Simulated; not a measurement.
# BaSn4Au: one candidate of a structure search

Where does this trial cell of BaSn4Au go when cell and atoms are let free?

Computed with an electronic-structure code (DFT PBE, scalar-relativistic, plane waves, PAW, unless a step's input says otherwise).

## 1. The system as given

The structure is cubic, space group F-43m (No. 216). Conventional cell: a = 9.020 Å, b = 9.020 Å, c = 9.020 Å, α = 90.00°, β = 90.00°, γ = 90.00°. Around Ba (site symmetry -43m) lie 12 Sn at 3.74 Å and 4 Au at 3.91 Å. Sn (site symmetry 3m) is surrounded by 6 Sn at 3.19 Å. Au (site symmetry -43m) has 12 Sn at 3.74 Å and 4 Ba at 3.91 Å as nearest neighbours.

Coordinates:

```cif
data_structure
_symmetry_space_group_name_H-M 'P 1'
_symmetry_Int_Tables_number 1
_cell_length_a 6.3781
_cell_length_b 6.3781
_cell_length_c 6.3781
_cell_angle_alpha 60.000
_cell_angle_beta 60.000
_cell_angle_gamma 60.000
_cell_volume 183.47
loop_
_atom_site_label
_atom_site_type_symbol
_atom_site_fract_x
_atom_site_fract_y
_atom_site_fract_z
_atom_site_occupancy
Ba1 Ba 0.00000 0.00000 0.00000 1
Sn1 Sn 0.87536 0.37488 0.37488 1
Sn2 Sn 0.37488 0.37488 0.37488 1
Sn3 Sn 0.37488 0.87536 0.37488 1
Sn4 Sn 0.37488 0.37488 0.87536 1
Au1 Au 0.75000 0.75000 0.75000 1
```

A structure generator made this guess: species swapped into a database cell of LaLuAl4 (F-43m, No. 216), with Au on the La sites, Ba on the Lu sites and Sn on the Al sites. Its size is a rough estimate.

## 2. The guess as it stands, on a coarse mesh

Contents of input.yaml:

```yaml
crystal:
  lattice:
    - [0.0, 4.50997843, 4.50997843]
    - [4.50997843, 0.0, 4.50997843]
    - [4.50997843, 4.50997843, 0.0]
  atoms:
    - { symbol: Ba, position: [0.0, 0.0, 0.0] }
    - { symbol: Sn, position: [0.87536398, 0.37487867, 0.37487867] }
    - { symbol: Sn, position: [0.37487867, 0.37487867, 0.37487867] }
    - { symbol: Sn, position: [0.37487867, 0.87536398, 0.37487867] }
    - { symbol: Sn, position: [0.37487867, 0.37487867, 0.87536398] }
    - { symbol: Au, position: [0.75, 0.75, 0.75] }
basis:
  ecutwfc: 420
kpoints:
  mp_grid: { grid: [4, 4, 4] }
hamiltonian:
  xc: pbe
scf:
  occupations: { method: gaussian, width: 0.1 }
  lower_state_search: "off"
output:
  forces: true
  stress: true
  eigenvalues: true
```

Run with:

```bash
$ dft run input.yaml --threads 1 --pin off --max-ram 2560MiB --backend cpu --events-out ev --progress --plain --runs-dir out
```

Standard output (excerpt; [...] marks lines left out):

```text
[...]
SCF converged after 7 iterations
Free energy (F): -43196.603332 eV
[...]
E sigma→0 (E₀):  -43196.599052 eV
Entropy (-TS):   -0.008559 eV (-1.426 meV/atom)
Fermi energy:    9.988446 eV
[...]
--- Forces (eV/Å), atoms counted from 1 ---
  atom   1  Ba     0.00000000     0.00000000    -0.00000000
  atom   2  Sn     0.04127487    -0.04127487    -0.04127487
  atom   3  Sn     0.04127487     0.04127487     0.04127487
  atom   4  Sn    -0.04127487     0.04127487    -0.04127487
  atom   5  Sn    -0.04127487    -0.04127487     0.04127487
  atom   6  Au     0.00000000     0.00000000     0.00000000
[...]
--- Stress (GPa, compression-positive) ---
       -0.995486       0.000000      -0.000000
        0.000000      -0.995486       0.000000
       -0.000000       0.000000      -0.995486
  P = ⅓ Tr σ = -0.9955 GPa (-9.955 kbar)
--- Band table (eV; the first three rows and the last of 8) ---
[...]
```

Run time: 5 s. Hardware: 1 thread of Arm Neoverse V2, shared host; peak memory 0.41 GiB.

From the probe: pressure -1.0 GPa, largest force 0.07 eV/Å, gap on this mesh none (metal). The coarse relaxation is skipped.

(Continued in part 2 of 2.)
